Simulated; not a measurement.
# PbSe (rocksalt type): from bands to localised orbitals, part 2 of 4

Where do the localised orbitals of PbSe (rocksalt type) sit, how far are they spread, and how do the settings change that? Plan: PBE, anion s p, 6×6×6; PBE, anion s p, 4×4×4; PBE, anion p, 6×6×6; PBE, all s p, disentangled, 6×6×6; PBE, cation s and anion p, disentangled, 6×6×6; r2SCAN, anion s p, 6×6×6; r2SCAN, cation s and anion p, disentangled, 6×6×6; r2SCAN, all s p, disentangled, 6×6×6; HSE06, anion s p, 6×6×6; HSE06, all s p, disentangled, 6×6×6 (level, trial orbitals, Wannier mesh).

Plane waves, PAW; no spin-orbit coupling unless a run is so named. Earlier steps stand in the parts before.

## Step 5: PBE, all s p, disentangled, 6×6×6

File input.yaml:

```yaml
crystal:
  lattice:
    - [0.0, 3.0887022202, 3.0887022202]
    - [3.0887022202, 0.0, 3.0887022202]
    - [3.0887022202, 3.0887022202, 0.0]
  atoms:
    - { symbol: Pb, position: [0.0, 0.0, 0.0] }
    - { symbol: Se, position: [0.5, 0.5, 0.5] }
kpoints:
  mp_grid: { grid: [6, 6, 6] }
  band_path:
    path:
      - [[0.0, 0.0, 0.0], [0.5, 9.073243123911e-35, 0.5], [0.625, 0.25, 0.625]]
      - [[0.375, 0.375, 0.75], [0.0, 0.0, 0.0], [0.5, 0.5, 0.5], [0.5, 0.25, 0.75], [0.5, 9.073243123911e-35, 0.5]]
    npoints: 10
hamiltonian:
  xc: pbe
scf:
  occupations: { method: fixed }
  n_extra_bands: 8
output:
  forces: false
  stress: false
  eigenvalues: true
  wannier:
    kmesh: [6, 6, 6]
    projections:
      - { species: Se, l: s, shell: 4 }
      - { species: Se, l: p, shell: 4 }
      - { species: Pb, l: s, shell: 6 }
      - { species: Pb, l: p, shell: 6 }
    minimise: true
    write_hr: true
    conv_tol: 1.0e-08
    max_iter: 3000
    disentanglement: { window: [-17.43, 24.95], frozen_window: [0.57, 10.45] }
```

On the command line:

```
dft run input.yaml --threads 4 --pin off --max-ram 3686MiB --backend cpu --events-out ev --progress --plain --runs-dir out
```

The log of the run:

```text
Warning: RAYON_NUM_THREADS=4 ignored (pool sized by the plan → 4); use --threads N
scf.n_extra_bands = 8 over 15 filled bands (N_el = 30.0): the run solves 23 bands
Engine: dft, aarch64-unknown-linux-gnu
Pseudopotentials: kind: paw
Pseudopotential: Pb, paw, valence charge 14, recommended cutoff 420 eV (normal), Pb.paw
Pseudopotential: Se, paw, valence charge 16, recommended cutoff 420 eV (normal), Se.paw
Functional definition: PBE
  parameter kappa = 0.804
  parameter beta = 0.06672455060314922
  exchange = pbe_x(kappa = kappa, mu = beta*pi^2/3)
  correlation = pbe_c(beta = beta)
Crystal: 2 atoms, lattice volume = 58.933 Å³
Basis set: ecut = 420 eV, 1139 PW (Γ)
Bands: 23, of which v1, the nominal top of the filled ones, is band 15 counted from 1 (14 counted from 0)
Symmetry: 48 space group operations
Space group: Fm-3m (ITA 225), of the structure as read, at distance tolerance 3.9e-5 Å
k-points: 16 of 216
Non-local potential: Pb, projectors of the file, l = 0: 2, l = 1: 2, l = 2: 2, l = 3: 2
Non-local potential: Se, projectors of the file, l = 0: 2, l = 1: 2, l = 2: 3, l = 3: 1
PAW form: soft (Blöchl's): semilocal exchange-correlation on the pseudo side does not see the compensation charge
PAW one-centre angular grid: Pb, 590 points (default); XC on 64 Gauss nodes
PAW one-centre angular grid: Se, 590 points (default); XC on 64 Gauss nodes
Initial density: superposition of atomic densities (neutral atoms: chi_scale 0, normalization atom), corrected by the library's trained network
Initial wavefunctions: pseudopotential atomic-orbital guess
Functional: x = pbe(κ = 0.804, μ = 0.2195149727645171), c = pbe(β = 0.06672455060314922)
SCF iter   1: F=—  HF=-17376.623077 eV  |F-HF|=—  |Δ(HF+E_count)|=         —  Δρ=5.14e-4  dr2=1.50e-4  ethr=1.77e-3  ⟨swp⟩=4.6  Hψ=1410  notcnv=0  defer=82
preconditioner: auto → none  [insulator: Δε(μ)=0.377 eV  Ē_g=18.432 eV  n_scr=14 (ndim 8)  ℏωp=21.6 eV  f_vac=0.024  ε∞_Penn≈2.4]
SCF iter   2: F=—  HF=-17376.622180 eV  |F-HF|=—  |Δ(HF+E_count)|=   8.97e-4  Δρ=3.56e-4  dr2=3.90e-5  ethr=5.02e-7  ⟨swp⟩=2.1  Hψ=778  notcnv=0  defer=90
SCF iter   3: F=—  HF=-17376.622188 eV  |F-HF|=—  |Δ(HF+E_count)|=   7.45e-6  Δρ=1.83e-4  dr2=9.16e-6  ethr=1.30e-7  ⟨swp⟩=2.0  Hψ=518  notcnv=0  defer=81
SCF iter   4: F=—  HF=-17376.622205 eV  |F-HF|=—  |Δ(HF+E_count)|=   1.71e-5  Δρ=4.40e-5  dr2=1.22e-6  ethr=3.05e-8  ⟨swp⟩=2.0  Hψ=559  notcnv=0  defer=90
SCF iter   5: F=—  HF=-17376.622204 eV  |F-HF|=—  |Δ(HF+E_count)|=   5.78e-7  Δρ=1.67e-5  dr2=2.06e-7  ethr=4.05e-9  ⟨swp⟩=2.0  Hψ=452  notcnv=0  defer=90
SCF iter   6: F=-17376.622204 eV  HF=-17376.622204 eV  |F-HF|=5.09e-8  |Δ(HF+E_count)|=   1.02e-7  Δρ=8.12e-6  dr2=3.74e-8  ethr=3.33e-10  ⟨swp⟩=9.0  Hψ=1766  notcnv=0
SCF 1 converged in 6 iterations: F = -17376.622204 eV  dr2 = 3.74e-8
NSCF: frozen V_eff on 62 k-points
NSCF: frozen V_eff on 19 k-points
the Wannier pass solved 19 of the 216 points of its mesh, and has the states at the others by symmetry: states obtained by the crystal's operations at points that were solved too leave a residual of 3.11e-13 eV (read by the count's bands and the next), within 4.17e-6 eV
NSCF: frozen V_eff on 19 k-points
the Wannier pass solved 19 of the 216 points of its mesh, and has the states at the others by symmetry: states obtained by the crystal's operations at points that were solved too leave a residual of 4.93e-13 eV (read by the count's bands and the next), within 4.17e-6 eV
NSCF: frozen V_eff on 19 k-points
the Wannier pass solved 19 of the 216 points of its mesh, and has the states at the others by symmetry: states obtained by the crystal's operations at points that were solved too leave a residual of 3.82e-13 eV (read by the count's bands and the next), within 4.17e-6 eV
SCF converged after 6 iterations
Free energy (F): -17376.622204 eV
Harris-Foulkes:  -17376.622204 eV  (|F-HF|=5.09e-8)
Internal energy: -17376.622204 eV  (E = F + TS)
E sigma→0 (E₀):  -17376.622204 eV
Fermi energy:    8.569549 eV
--- Per-component energies (eV) ---
  E_band       = -435.594733
  E_kinetic    = 405.442807
  E_local      = -3571.221849  (includes V_loc(G=0)·N_el)
  E_nonlocal   = -245.924664
  E_hartree    = 1659.586343
  E_xc         = -325.475700
  E_vxc        = -231.062876  (∫ρ·V_xc dr)
  E_paw        = -12314.674253  (= ΣΔE_a)
  E_vpaw       = -111.988275  (= ΣTr[D̂ρ^β])
  E_aug_tail   = -0.000566  (compensation charges beyond the density's cutoff)
  E_ewald      = -2984.354322
  E_smearing   = -0.000000  (= −TS)
  E_closure    = 0.000000  (closes the sum)
  Σ components = -17376.622204   (vs F -17376.622204, Δ=0.00e0)
--- Band table (eV; the first three rows and the last of 16) ---
  k-point 0: bands = ["-38.5305", "-38.5305", "-38.5283", "-38.5283", "-38.5283", "-8.2123", "-8.2123", "-8.2123", "-8.2072", "-8.2072", "-4.7824", "2.2488", "6.8284", "6.8284", "6.8284", "13.2391", "13.2391", "13.2391", "15.1685", "15.1685", "15.1685", "16.8133", "16.8412"]
  k-point 1: bands = ["-38.5305", "-38.5305", "-38.5283", "-38.5283", "-38.5283", "-8.2139", "-8.2139", "-8.2113", "-8.2037", "-8.2037", "-4.5859", "1.6505", "6.8978", "6.8978", "7.2340", "11.7098", "12.2391", "12.2391", "14.9631", "15.7335", "15.7335", "18.4046", "19.0394"]
  k-point 2: bands = ["-38.5304", "-38.5304", "-38.5283", "-38.5283", "-38.5283", "-8.2244", "-8.2244", "-8.2098", "-8.1892", "-8.1892", "-4.1028", "0.5321", "7.0852", "7.0852", "7.9423", "9.9537", "10.9072", "10.9072", "15.6991", "17.1677", "17.1677", "20.2632", "21.7415"]
  k-point 15: bands = ["-38.5305", "-38.5304", "-38.5283", "-38.5283", "-38.5282", "-8.2949", "-8.2148", "-8.2019", "-8.1868", "-8.1722", "-3.4312", "0.8070", "4.1743", "4.9983", "7.0428", "11.5248", "13.0080", "14.0061", "15.0711", "17.8050", "20.1589", "21.2688", "21.4310"]
Wannier search: line search 1 of at most 3000: gauge-dependent spread (as the search counts it) 5.0846838 Å², largest recent change 1.2e0 Å² and fall left 2.5e-3 Å² against conv_tol 1.0e-8 Å², 0 stops escaped
```

It took 5 s on 4 threads of Arm Neoverse V1, shared host; peak memory 0.48 GiB.

wannier.win, as written (k points left out):

```
! dft wannier90 interface
! projections by site (counted from 0) and shell: 1 4S, 1 4P, 0 6S, 0 6P
! states of the run's bands (counted from 1): 1-5, 11-28
num_bands = 23
num_wann  = 8
num_iter  = 2000
conv_tol = 1e-8
conv_window = 5
dis_win_min = -17.43
dis_win_max = 24.95
dis_froz_min = 0.57
dis_froz_max = 10.45
dis_num_iter = 10000
guiding_centres = true
write_hr = true

begin unit_cell_cart
Ang
  0.0  3.0887022202  3.0887022202
  3.0887022202  0.0  3.0887022202
  3.0887022202  3.0887022202  0.0
end unit_cell_cart

begin atoms_frac
Pb  0.0  0.0  0.0
Se  0.5  0.5  0.5
end atoms_frac

mp_grid = 6 6 6
```

The windows are typed on the program's own energy scale, on which the last band filled by count tops at 8.57 eV.

The head of wannier.spreads.toml:

```toml
omega_i_ang2 = 11.147867151974538
omega_d_ang2 = 0.0005444089714444128
omega_od_ang2 = 2.6147679220904823
omega_total_ang2 = 13.763179483036463
least_projectability = 0.9545435030424145
b_vectors_match_mmn = true
n_iter = 51
converged = true
rejected_fitted_steps = 0
dis_converged = true
dis_n_iter = 97
dis_n_moved = 0
dis_level_miss = 0.011128676881838169
```

The functions (centres in Å, on-site energies from the top of the filled bands):

| n | x | y | z | spread (Å²) | on-site (eV) | nearest atoms | distance (Å) |
| --- | --- | --- | --- | --- | --- | --- | --- |
| 1 | 2.793 | 3.384 | 3.384 | 1.337 | -3.579 | Se2 | 0.51 |
| 2 | 3.384 | 3.384 | 2.793 | 1.337 | -3.579 | Se2 | 0.51 |
| 3 | 3.384 | 2.793 | 3.384 | 1.337 | -3.579 | Se2 | 0.51 |
| 4 | 2.793 | 2.793 | 2.793 | 1.337 | -3.579 | Se2 | 0.51 |
| 5 | 0.363 | 0.363 | -0.363 | 2.104 | -0.454 | Pb1 | 0.63 |
| 6 | -0.363 | -0.363 | -0.363 | 2.104 | -0.454 | Pb1 | 0.63 |
| 7 | -0.363 | 0.363 | 0.363 | 2.104 | -0.454 | Pb1 | 0.63 |
| 8 | 0.363 | -0.363 | 0.363 | 2.104 | -0.454 | Pb1 | 0.63 |

The largest hoppings ⟨m, 0|H|n, R⟩, one of each Hermitian pair (signs follow the phases of the functions):

| m | n | R | distance (Å) | t (eV) |
| --- | --- | --- | --- | --- |
| 2 | 4 | 0 0 0 | 0.84 | -2.734 |
| 1 | 4 | 0 0 0 | 0.84 | 2.734 |
| 1 | 2 | 0 0 0 | 0.84 | 2.734 |
| 3 | 4 | 0 0 0 | 0.84 | 2.734 |
| 2 | 3 | 0 0 0 | 0.84 | 2.734 |
| 1 | 3 | 0 0 0 | 0.84 | -2.734 |
| 5 | 8 | 0 0 0 | 1.03 | 2.360 |
| 5 | 7 | 0 0 0 | 1.03 | 2.360 |
| 7 | 8 | 0 0 0 | 1.03 | -2.360 |
| 5 | 6 | 0 0 0 | 1.03 | 2.360 |
| 6 | 8 | 0 0 0 | 1.03 | -2.360 |
| 6 | 7 | 0 0 0 | 1.03 | -2.360 |
| 3 | 5 | 0 1 0 | 2.52 | -0.996 |
| 1 | 6 | 1 1 0 | 2.52 | 0.996 |

Interpolated bands at the corners of the path, eV from the top of the filled bands:

| point | e1 | e2 | e3 | e4 | e5 | e6 | e7 | e8 |
| --- | --- | --- | --- | --- | --- | --- | --- | --- |
| Γ | -13.14 | -6.32 | -1.74 | -1.74 | -1.74 | 4.67 | 4.67 | 4.67 |
| X | -12.00 | -7.31 | -4.74 | -3.05 | -3.05 | 5.54 | 5.54 | 6.14 |
| U | -12.01 | -7.90 | -4.35 | -2.56 | -2.27 | 3.76 | 4.17 | 5.77 |
| K | -12.01 | -7.90 | -4.35 | -2.56 | -2.27 | 3.76 | 4.17 | 5.77 |
| Γ | -13.14 | -6.32 | -1.74 | -1.74 | -1.74 | 4.67 | 4.67 | 4.67 |
| L | -12.35 | -8.62 | -1.35 | -1.35 | 0.00 | 0.38 | 1.77 | 1.77 |
| W | -11.98 | -7.89 | -4.01 | -4.01 | -0.73 | 1.93 | 5.62 | 5.63 |
| X | -12.00 | -7.31 | -4.74 | -3.05 | -3.05 | 5.54 | 5.54 | 6.14 |

Along the path each interpolated band stays within 0.21, 0.01, 0.01, 0.01, 0.02, 0.24, 0.67, 0.68 eV of the nearest computed level, from the lowest band up; bands outside the frozen window needn't match, and between the mesh's points a coarse mesh lets the others stray too.

## Step 6: PBE, cation s and anion p, disentangled, 6×6×6

input.yaml: that of step 5 with these lines changed.

```diff
@@ -19,3 +19,3 @@
   occupations: { method: fixed }
-  n_extra_bands: 8
+  n_extra_bands: 6
 output:
@@ -26,7 +26,3 @@
     kmesh: [6, 6, 6]
-    projections:
-      - { species: Se, l: s, shell: 4 }
-      - { species: Se, l: p, shell: 4 }
-      - { species: Pb, l: s, shell: 6 }
-      - { species: Pb, l: p, shell: 6 }
+    projections: [{ species: Pb, l: s, shell: 6 }, { species: Se, l: p, shell: 4 }]
     minimise: true
@@ -35,2 +31,6 @@
     max_iter: 3000
-    disentanglement: { window: [-17.43, 24.95], frozen_window: [0.57, 10.45] }
+    disentanglement: { window: [-1.43, 20.95], frozen_window: [1.57, 9.75] }
+  write_density: true
+  write_potential: true
+  elf: true
+  volumetric_format: npy
```

On the command line:

```
dft run input.yaml --threads 4 --pin off --max-ram 3686MiB --backend cpu --events-out ev --progress --plain --runs-dir out
```

The log of the run:

```text
Warning: RAYON_NUM_THREADS=4 ignored (pool sized by the plan → 4); use --threads N
scf.n_extra_bands = 6 over 15 filled bands (N_el = 30.0): the run solves 21 bands
Engine: dft, aarch64-unknown-linux-gnu
Pseudopotentials: kind: paw
Pseudopotential: Pb, paw, valence charge 14, recommended cutoff 420 eV (normal), Pb.paw
Pseudopotential: Se, paw, valence charge 16, recommended cutoff 420 eV (normal), Se.paw
Functional definition: PBE
  parameter kappa = 0.804
  parameter beta = 0.06672455060314922
  exchange = pbe_x(kappa = kappa, mu = beta*pi^2/3)
  correlation = pbe_c(beta = beta)
Crystal: 2 atoms, lattice volume = 58.933 Å³
Basis set: ecut = 420 eV, 1139 PW (Γ)
Bands: 21, of which v1, the nominal top of the filled ones, is band 15 counted from 1 (14 counted from 0)
Symmetry: 48 space group operations
Space group: Fm-3m (ITA 225), of the structure as read, at distance tolerance 3.9e-5 Å
k-points: 16 of 216
Non-local potential: Pb, projectors of the file, l = 0: 2, l = 1: 2, l = 2: 2, l = 3: 2
Non-local potential: Se, projectors of the file, l = 0: 2, l = 1: 2, l = 2: 3, l = 3: 1
PAW form: soft (Blöchl's): semilocal exchange-correlation on the pseudo side does not see the compensation charge
PAW one-centre angular grid: Pb, 590 points (default); XC on 64 Gauss nodes
PAW one-centre angular grid: Se, 590 points (default); XC on 64 Gauss nodes
Initial density: superposition of atomic densities (neutral atoms: chi_scale 0, normalization atom), corrected by the library's trained network
Initial wavefunctions: pseudopotential atomic-orbital guess
Functional: x = pbe(κ = 0.804, μ = 0.2195149727645171), c = pbe(β = 0.06672455060314922)
SCF iter   1: F=—  HF=-17376.623142 eV  |F-HF|=—  |Δ(HF+E_count)|=         —  Δρ=5.15e-4  dr2=1.51e-4  ethr=1.77e-3  ⟨swp⟩=4.4  Hψ=1306  notcnv=0  defer=48
preconditioner: auto → none  [insulator: Δε(μ)=0.377 eV  Ē_g=17.052 eV  n_scr=14 (ndim 8)  ℏωp=21.6 eV  f_vac=0.024  ε∞_Penn≈2.6]
SCF iter   2: F=—  HF=-17376.622174 eV  |F-HF|=—  |Δ(HF+E_count)|=   9.69e-4  Δρ=3.61e-4  dr2=4.06e-5  ethr=5.02e-7  ⟨swp⟩=2.1  Hψ=746  notcnv=0  defer=58
SCF iter   3: F=—  HF=-17376.622188 eV  |F-HF|=—  |Δ(HF+E_count)|=   1.41e-5  Δρ=1.86e-4  dr2=9.47e-6  ethr=1.35e-7  ⟨swp⟩=2.0  Hψ=507  notcnv=0  defer=49
SCF iter   4: F=—  HF=-17376.622205 eV  |F-HF|=—  |Δ(HF+E_count)|=   1.73e-5  Δρ=4.27e-5  dr2=1.11e-6  ethr=3.16e-8  ⟨swp⟩=2.0  Hψ=551  notcnv=0  defer=58
SCF iter   5: F=—  HF=-17376.622204 eV  |F-HF|=—  |Δ(HF+E_count)|=   5.73e-7  Δρ=1.43e-5  dr2=1.41e-7  ethr=3.69e-9  ⟨swp⟩=2.0  Hψ=423  notcnv=0  defer=58
SCF iter   6: F=-17376.622204 eV  HF=-17376.622204 eV  |F-HF|=4.71e-8  |Δ(HF+E_count)|=   7.15e-8  Δρ=8.02e-6  dr2=3.57e-8  ethr=3.33e-10  ⟨swp⟩=7.9  Hψ=1482  notcnv=0
SCF 1 converged in 6 iterations: F = -17376.622204 eV  dr2 = 3.57e-8
NSCF: frozen V_eff on 62 k-points
NSCF: frozen V_eff on 19 k-points
the Wannier pass solved 19 of the 216 points of its mesh, and has the states at the others by symmetry: states obtained by the crystal's operations at points that were solved too leave a residual of 2.62e-13 eV (read by the count's bands and the next), within 4.17e-6 eV
NSCF: frozen V_eff on 19 k-points
the Wannier pass solved 19 of the 216 points of its mesh, and has the states at the others by symmetry: states obtained by the crystal's operations at points that were solved too leave a residual of 3.76e-13 eV (read by the count's bands and the next), within 4.17e-6 eV
NSCF: frozen V_eff on 19 k-points
the Wannier pass solved 19 of the 216 points of its mesh, and has the states at the others by symmetry: states obtained by the crystal's operations at points that were solved too leave a residual of 2.64e-13 eV (read by the count's bands and the next), within 4.17e-6 eV
SCF converged after 6 iterations
Free energy (F): -17376.622204 eV
Harris-Foulkes:  -17376.622204 eV  (|F-HF|=4.71e-8)
Internal energy: -17376.622204 eV  (E = F + TS)
E sigma→0 (E₀):  -17376.622204 eV
Fermi energy:    8.569557 eV
--- Per-component energies (eV) ---
  E_band       = -435.594100
  E_kinetic    = 405.442735
  E_local      = -3571.221331  (includes V_loc(G=0)·N_el)
  E_nonlocal   = -245.924504
  E_hartree    = 1659.585894
  E_xc         = -325.475666
  E_vxc        = -231.062839  (∫ρ·V_xc dr)
  E_paw        = -12314.674445  (= ΣΔE_a)
  E_vpaw       = -111.988225  (= ΣTr[D̂ρ^β])
  E_aug_tail   = -0.000566  (compensation charges beyond the density's cutoff)
  E_ewald      = -2984.354322
  E_smearing   = -0.000000  (= −TS)
  E_closure    = 0.000000  (closes the sum)
  Σ components = -17376.622204   (vs F -17376.622204, Δ=0.00e0)
--- Band table (eV; the first three rows and the last of 16) ---
  k-point 0: bands = ["-38.5304", "-38.5304", "-38.5283", "-38.5283", "-38.5283", "-8.2123", "-8.2123", "-8.2123", "-8.2072", "-8.2072", "-4.7824", "2.2488", "6.8284", "6.8284", "6.8284", "13.2391", "13.2391", "13.2391", "15.1685", "15.1685", "15.1685"]
  k-point 1: bands = ["-38.5304", "-38.5304", "-38.5283", "-38.5283", "-38.5283", "-8.2139", "-8.2139", "-8.2113", "-8.2037", "-8.2037", "-4.5859", "1.6505", "6.8978", "6.8978", "7.2340", "11.7098", "12.2391", "12.2391", "14.9631", "15.7335", "15.7335"]
  k-point 2: bands = ["-38.5304", "-38.5304", "-38.5283", "-38.5282", "-38.5282", "-8.2244", "-8.2244", "-8.2098", "-8.1892", "-8.1892", "-4.1028", "0.5321", "7.0852", "7.0852", "7.9423", "9.9537", "10.9072", "10.9072", "15.6991", "17.1677", "17.1677"]
  k-point 15: bands = ["-38.5304", "-38.5304", "-38.5283", "-38.5282", "-38.5282", "-8.2949", "-8.2148", "-8.2019", "-8.1868", "-8.1722", "-3.4312", "0.8070", "4.1743", "4.9983", "7.0428", "11.5248", "13.0080", "14.0061", "15.0711", "17.8050", "20.1589"]
Wannier search: line search 1 of at most 3000: gauge-dependent spread (as the search counts it) 2.6739398 Å², largest recent change 2.2e0 Å² and fall left 6.6e-2 Å² against conv_tol 1.0e-8 Å², 0 stops escaped
WARN: <dir> by an estimate from the overlaps, the levels of the selected subspace lie 0.062 eV from the frozen bands on average, midway between mesh points. Up to 0.02 eV counts as a good interpolation. More projections, another frozen window or a finer output.wannier.kmesh can bring them closer
```

Run time: 4 s. Hardware: 4 threads of Arm Neoverse V1, shared host; peak memory 0.43 GiB.

The windows are typed on the program's own energy scale, on which the last band filled by count tops at 8.57 eV.

The head of wannier.spreads.toml:

```toml
omega_i_ang2 = 19.113365065660545
omega_d_ang2 = 0.6093114504924789
omega_od_ang2 = 1.8821092845663274
omega_total_ang2 = 21.604785800719352
least_projectability = -2.4527533053642775e-17
b_vectors_match_mmn = true
n_iter = 35
converged = true
rejected_fitted_steps = 0
dis_converged = true
dis_n_iter = 50
dis_n_moved = 1
dis_level_miss = 0.06234845786377166
```

The functions (centres in Å, on-site energies from the top of the filled bands):

| n | x | y | z | spread (Å²) | on-site (eV) | nearest atoms | distance (Å) |
| --- | --- | --- | --- | --- | --- | --- | --- |
| 1 | -1.545 | -1.544 | -1.544 | 8.271 | 0.820 | 8 atoms | 2.67 |
| 2 | 3.109 | 3.129 | 3.068 | 4.445 | -1.882 | Se2 | 0.05 |
| 3 | 3.048 | 3.068 | 3.068 | 4.445 | -1.882 | Se2 | 0.05 |
| 4 | 3.109 | 3.068 | 3.129 | 4.445 | -1.882 | Se2 | 0.05 |

The largest hoppings ⟨m, 0|H|n, R⟩, one of each Hermitian pair (signs follow the phases of the functions):

| m | n | R | distance (Å) | t (eV) |
| --- | --- | --- | --- | --- |
| 4 | 1 | 1 0 1 | 2.72 | -0.900 |
| 3 | 1 | 1 1 1 | 2.72 | -0.900 |
| 2 | 1 | 1 1 0 | 2.72 | -0.900 |
| 2 | 1 | 0 1 1 | 2.67 | 0.536 |
| 3 | 1 | 0 1 1 | 2.67 | 0.536 |
| 4 | 1 | 0 1 1 | 2.67 | 0.536 |
| 1 | 1 | 0 1 0 | 4.37 | -0.525 |
| 1 | 1 | 0 1 -1 | 4.37 | -0.525 |
| 1 | 1 | 0 0 1 | 4.37 | -0.525 |
| 1 | 1 | 1 -1 0 | 4.37 | -0.523 |
| 1 | 1 | 1 0 0 | 4.37 | -0.523 |
| 1 | 1 | 1 0 -1 | 4.37 | -0.523 |
| 4 | 1 | 0 1 0 | 5.12 | -0.299 |
| 2 | 1 | 0 2 1 | 5.12 | -0.299 |

Interpolated bands at the corners of the path, eV from the top of the filled bands:

| point | e1 | e2 | e3 | e4 |
| --- | --- | --- | --- | --- |
| Γ | -6.32 | -1.74 | -1.74 | -1.74 |
| X | -4.74 | -3.05 | -3.05 | 4.79 |
| U | -4.33 | -2.58 | -2.13 | 4.94 |
| K | -4.33 | -2.58 | -2.13 | 4.94 |
| Γ | -6.32 | -1.74 | -1.74 | -1.74 |
| L | -1.35 | -1.35 | 0.00 | 0.38 |
| W | -3.96 | -3.91 | -0.87 | 4.52 |
| X | -4.74 | -3.05 | -3.05 | 4.79 |

Along the path each interpolated band stays within 2.16, 0.11, 0.24, 1.98 eV of the nearest computed level, from the lowest band up; bands outside the frozen window needn't match, and between the mesh's points a coarse mesh lets the others stray too.

Misses of an eV or more mean that the model does not follow those bands.

The least projectability is 0.00: some state is hardly reached by the trial orbitals.

[end of part 2 of 4]
